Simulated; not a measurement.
# A two-dimensional sheet of TiO₂ of the 1H type: a line through an energy map, part 2 of 2

How does the energy of a two-dimensional sheet of TiO₂ of the 1H type (3 atoms in the cell) vary with lattice constant a of the sheet (both vectors scaled alike), at thickness: height of O2 above O3, all heights scaled alike = 2.372 Å?

DFT PBE+D3(BJ), scalar-relativistic, plane waves, PAW. The steps go on from the part before.

## Step 9: Grid point (3.042 Å, 2.372 Å)

input.yaml reads:

```yaml
crystal:
  lattice:
    - [3.042, 0.0, 0.0]
    - [-1.521, 2.6344492783, 0.0]
    - [0.0, 0.0, 32.0]
  atoms:
    - { symbol: Ti, position: [0.0, 0.0, 0.5] }
    - { symbol: O, position: [0.3333333333, 0.6666666667, 0.5370625] }
    - { symbol: O, position: [0.3333333333, 0.6666666667, 0.4629375] }
  periodic: [true, true, false]
basis:
  ecutwfc: 420
kpoints:
  mp_grid: { grid: [12, 12, 1] }
hamiltonian:
  xc: pbe
  pseudopotentials: { kind: paw, paw: { folder: soft_1 } }
  dispersion: d3bj
scf:
  occupations: { method: gaussian, width: 0.02 }
output:
  forces: true
  stress: true
  eigenvalues: true
```

On the command line:

```sh
$ dft run input.yaml --threads 1 --pin off --max-ram 3072MiB --backend cpu --events-out ev --progress --plain --runs-dir out
```

Output:

```text
Warning: RAYON_NUM_THREADS=1 ignored (pool sized by the plan → 1); use --threads N
Engine: dft, aarch64-unknown-linux-gnu
Pseudopotentials: kind: paw
Pseudopotential: Ti, paw, valence charge 12, recommended cutoff 420 eV (normal), <dir>
Pseudopotential: O, paw, valence charge 6, recommended cutoff 420 eV (normal), <dir>
Functional definition: PBE
  parameter kappa = 0.804
  parameter beta = 0.06672455060314922
  exchange = pbe_x(kappa = kappa, mu = beta*pi^2/3)
  correlation = pbe_c(beta = beta)
Crystal: 3 atoms, lattice volume = 256.448 Å³
Basis set: ecut = 420 eV, 4967 PW (Γ), exchange–correlation on 48×48×432 points (8 copies of the dense FFT grid, shifted against one another)
Bands: 16, of which v1, the nominal top of the filled ones, is band 12 counted from 1 (11 counted from 0)
Symmetry: 12 space group operations
Space group: P-6m2 (ITA 187), of the structure as read, at distance tolerance 6.4e-5 Å
k-points: 19 of 144 (time reversal used)
Non-local potential: Ti, projectors of the file, l = 0: 3, l = 1: 2, l = 2: 3, l = 3: 1
Non-local potential: O, projectors of the file, l = 0: 2, l = 1: 2, l = 2: 1
PAW form: soft (Blöchl's): semilocal exchange-correlation on the pseudo side does not see the compensation charge
PAW one-centre angular grid: Ti, 590 points (default); XC on 64 Gauss nodes
PAW one-centre angular grid: O, 110 points (default); XC on 64 Gauss nodes
Initial density: superposition of atomic densities (neutral atoms: chi_scale 0, normalization atom)
Initial wavefunctions: pseudopotential atomic-orbital guess
Functional: x = pbe(κ = 0.804, μ = 0.2195149727645171), c = pbe(β = 0.06672455060314922)
SCF iter   1: F=—  HF=-3641.434049 eV  |F-HF|=—  |Δ(HF+E_count)|=         —  Δρ=8.44e-2  dr2=2.28e1  ethr=3.10e-3  ⟨swp⟩=11.5  Hψ=2399  notcnv=0
preconditioner: auto → Resta (q_TF=auto, 1.838 Å⁻¹)  ε∞=1.6  [insulator: Δε(μ)=4.711 eV  Ē_g=11.923 eV  σ=0.020 eV  W_gap=1.00  n_scr=18 (ndim 8)  ℏωp=9.3 eV  f_vac=0.814  D(μ)=0.00/eV (n_scr^D=0)  ε∞_Penn≈1.6  vacuum switching on, ρ_ref=1.0e-2 e/Å³]
SCF iter   2: F=—  HF=-3651.870255 eV  |F-HF|=—  |Δ(HF+E_count)|=    1.04e1  Δρ=2.62e-1  dr2=2.37e2  ethr=3.10e-3  ⟨swp⟩=5.8  Hψ=1301  notcnv=0  recentre
preconditioner: auto → LDOS  [insulator: Δε(μ)=0.062 eV  Ē_g=7.195 eV  σ=0.020 eV  W_gap=0.75  n_scr=18 (ndim 8)  ℏωp=9.3 eV  f_vac=0.822  D(μ)=3.75/eV (n_scr^D=16)  ε∞_Penn≈2.7  β→1.0]
SCF iter   3: F=—  HF=-3638.800112 eV  |F-HF|=—  |Δ(HF+E_count)|=    1.31e1  Δρ=5.55e-2  dr2=1.06e1  ethr=3.10e-3  ⟨swp⟩=5.3  Hψ=1161  notcnv=0  defer=4
SCF iter   4: F=—  HF=-3637.135714 eV  |F-HF|=—  |Δ(HF+E_count)|=    1.66e0  Δρ=2.09e-2  dr2=1.59e0  ethr=3.10e-3  ⟨swp⟩=4.4  Hψ=870  notcnv=0
SCF iter   5: F=—  HF=-3636.895210 eV  |F-HF|=—  |Δ(HF+E_count)|=   2.41e-1  Δρ=3.44e-3  dr2=3.53e-2  ethr=3.10e-3  ⟨swp⟩=3.4  Hψ=702  notcnv=0
SCF iter   6: F=—  HF=-3636.892932 eV  |F-HF|=—  |Δ(HF+E_count)|=   2.28e-3  Δρ=2.38e-3  dr2=1.81e-2  ethr=1.47e-4  ⟨swp⟩=3.6  Hψ=817  notcnv=0
SCF iter   7: F=—  HF=-3636.891074 eV  |F-HF|=—  |Δ(HF+E_count)|=   1.86e-3  Δρ=1.42e-3  dr2=6.88e-3  ethr=7.56e-5  ⟨swp⟩=3.0  Hψ=484  notcnv=0
SCF iter   8: F=—  HF=-3636.890350 eV  |F-HF|=—  |Δ(HF+E_count)|=   7.24e-4  Δρ=4.72e-4  dr2=8.07e-4  ethr=2.87e-5  ⟨swp⟩=2.8  Hψ=556  notcnv=0
SCF iter   9: F=—  HF=-3636.890307 eV  |F-HF|=—  |Δ(HF+E_count)|=   4.30e-5  Δρ=1.60e-4  dr2=1.09e-4  ethr=3.36e-6  ⟨swp⟩=2.3  Hψ=473  notcnv=0
SCF iter  10: F=—  HF=-3636.890298 eV  |F-HF|=—  |Δ(HF+E_count)|=   9.17e-6  Δρ=4.03e-5  dr2=6.48e-6  ethr=4.53e-7  ⟨swp⟩=3.1  Hψ=516  notcnv=0
SCF iter  11: F=—  HF=-3636.890362 eV  |F-HF|=—  |Δ(HF+E_count)|=   6.38e-5  Δρ=1.23e-5  dr2=2.91e-7  ethr=2.70e-8  ⟨swp⟩=3.1  Hψ=525  notcnv=0
SCF iter  12: F=-3636.890362 eV  HF=-3636.890362 eV  |F-HF|=1.52e-8  |Δ(HF+E_count)|=   5.30e-8  Δρ=3.60e-6  dr2=2.34e-8  ethr=4.17e-10  ⟨swp⟩=10.0  Hψ=1900  notcnv=0
SCF 1 converged in 12 iterations: F = -3636.890362 eV  dr2 = 2.34e-8
SCF converged after 12 iterations
Free energy (F): -3636.890362 eV
Harris-Foulkes:  -3636.890362 eV  (|F-HF|=1.52e-8)
Internal energy: -3636.890362 eV  (E = F + TS)
E sigma→0 (E₀):  -3636.890362 eV
Fermi energy:    -8.017969 eV
--- Per-component energies (eV) ---
  E_band       = -610.880021
  E_kinetic    = 605.415383
  E_local      = -46490.058174  (includes V_loc(G=0)·N_el)
  E_nonlocal   = 160.879740
  E_hartree    = 22845.633252
  E_xc         = -257.326685
  E_vxc        = -325.321688  (∫ρ·V_xc dr)
  E_paw        = -1362.581525  (= ΣΔE_a)
  E_vpaw       = -253.064759  (= ΣTr[D̂ρ^β])
  E_aug_tail   = 0.001383  (compensation charges beyond the density's cutoff)
  E_ewald      = 20861.522833
  E_disp       = -0.376568  (pairwise vdW)
  E_smearing   = -0.000000  (= −TS)
  E_closure    = 0.000000  (closes the sum)
  Σ components = -3636.890362   (vs F -3636.890362, Δ=0.00e0)
--- Forces (eV/Å), atoms counted from 1 ---
  atom   1  Ti     0.00000000    -0.00000000     0.00000000
  atom   2  O      0.00000000    -0.00000000    -1.89894790
  atom   3  O      0.00000000    -0.00000000     1.89894790
  max |Σ_I F_I| component: 3.70e-16 eV/Å
--- 2D stress c σ (N/m, compression-positive) ---
      -12.326479      -0.000000       0.000000
        0.000000     -12.326479       0.000000
        0.000000       0.000000       0.000000
  P = ½ c Tr σ = -12.3265 N/m
--- Band table (eV; the first three rows and the last of 19) ---
  k-point 0: bands = ["-65.7090", "-41.8317", "-41.7600", "-41.7600", "-25.8077", "-24.4764", "-12.3818", "-11.0209", "-11.0209", "-9.9090", "-9.9090", "-8.6720", "-5.9390", "-5.0970", "-5.0970", "-5.0884"]
  k-point 1: bands = ["-65.7056", "-41.8259", "-41.7867", "-41.7655", "-25.7576", "-24.4754", "-12.3024", "-11.1691", "-10.9562", "-10.0411", "-9.9946", "-8.6181", "-6.1341", "-5.1531", "-5.1157", "-5.0176"]
  k-point 2: bands = ["-65.6965", "-41.8591", "-41.8099", "-41.7805", "-25.6212", "-24.4726", "-12.1166", "-11.4848", "-10.7773", "-10.3501", "-10.2120", "-8.5580", "-6.5609", "-5.2033", "-5.1863", "-4.9209"]
  k-point 18: bands = ["-65.6527", "-42.0633", "-41.9862", "-41.7331", "-24.9823", "-24.4454", "-12.2324", "-11.3350", "-11.3215", "-11.2140", "-10.1246", "-8.9159", "-7.3980", "-6.1221", "-4.6997", "-4.5956"]
```

Run time: 9.7 s. Hardware: 1 thread of Arm Neoverse V1, shared host; peak memory 0.41 GiB.

Read from this run: gap on the mesh 1.06 eV; ionisation potential 8.55 eV; electron affinity 7.49 eV.

## Step 10: The line in numbers

The summary covers parts 1 to 2.

| lattice constant a of the sheet (both vectors scaled alike) (Å) | step | energy (meV/atom) | slope (meV/atom per Å) | band gap on the k-mesh (eV) |
| --- | --- | --- | --- | --- |
| 2.698 | 3 | 126 | −1728 | 1.58 |
| 2.755 | 5 | 48 | −1024 | 1.53 |
| 2.812 | 6 | 7 | −407 | 1.47 |
| 2.870 | – | 0 | 138 | 1.37 |
| 2.927 | 7 | 21 | 603 | 1.27 |
| 2.985 | 8 | 68 | 1009 | 1.16 |
| 3.042 | 9 | 136 | 1351 | 1.06 |

Energies count from the lowest point of the line. Rows without a step come from runs not printed here or follow by symmetry. Slopes come from the forces (and the stress, where the cell changes), not from differences of energies.

```tsv
run	outcome
step 4, run with xc_grid 3, pseudopotentials.kind nc, ecutwfc left out, folder left out (against step 3)	converged
```

What this shows: Of the points computed the energy is lowest at 2.870 Å. A fit to energies and slopes at the lowest point and its two neighbours puts the minimum at 2.8545 Å, with a curvature of about 9100 meV/atom per Å². The highest point computed, at 3.042 Å, lies 136 meV/atom above the lowest. This is one cut through a surface in two coordinates; the map's lowest point lies off it.

These are semilocal Kohn-Sham gaps, which aren't the measured quantity. Such gaps usually fall short of the measured ones.
